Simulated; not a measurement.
# BaPb3: the cost of one run

Program: an electronic-structure code. Level of theory: DFT PBE, scalar-relativistic, plane waves, PAW. These are calculated values, not measurements.

**1. Starting point**

Symmetry: Pmmm, No. 47, orthorhombic system. The conventional cell has a = 3.701 Å, b = 5.175 Å, c = 7.253 Å, α = 90.00°, β = 90.00°, γ = 90.00°. Around Ba (site symmetry mmm) lie 10 Pb at 3.63 to 3.65 Å and 2 Ba at 3.70 Å. Around Pb (site symmetry mmm) lie 2 Ba at 3.63 Å and 10 Pb at 3.68 to 3.70 Å. Pb (site symmetry mm2) is surrounded by 8 Pb at 3.57 to 3.70 Å and 4 Ba at 3.65 Å.

Structure file:

```
CELL_PARAMETERS angstrom
3.70131 0.00000 0.00000
0.00000 5.17473 0.00000
0.00000 0.00000 7.25341
ATOMIC_POSITIONS crystal
Ba 0.00000 0.00000 0.00000
Pb 0.00000 0.00000 0.50000
Pb 0.50000 0.50000 0.75392
Pb 0.50000 0.50000 0.24608
```

A structure generator made this guess: species swapped into a database cell of Mn3Fe (Pmmm, No. 47), with Pb on the Mn sites and Ba on the Fe sites. The dimensions are guesses.

**2. The guess as it stands, on a coarse mesh**

input.yaml reads:

```yaml
crystal:
  lattice:
    - [3.70131197, 0.0, 0.0]
    - [0.0, 5.17472745, 0.0]
    - [0.0, 0.0, 7.25341017]
  atoms:
    - { symbol: Ba, position: [0.0, 0.0, 0.0] }
    - { symbol: Pb, position: [0.0, 0.0, 0.5] }
    - { symbol: Pb, position: [0.5, 0.5, 0.75392455] }
    - { symbol: Pb, position: [0.5, 0.5, 0.24607545] }
basis:
  ecutwfc: 420
kpoints:
  mp_grid: { grid: [6, 4, 4] }
hamiltonian:
  xc: pbe
scf:
  occupations: { method: gaussian, width: 0.1 }
  lower_state_search: "off"
output:
  forces: true
  stress: true
  eigenvalues: true
```

Run with:

```console
$ dft run input.yaml --threads 1 --pin off --max-ram 2560MiB --backend cpu --events-out ev --progress --plain --runs-dir out
```

What time and memory should one allow on 1 thread of Intel Xeon Platinum 8488C (Sapphire Rapids), shared host?

About 8.4 s, with a peak of 0.53 GiB.
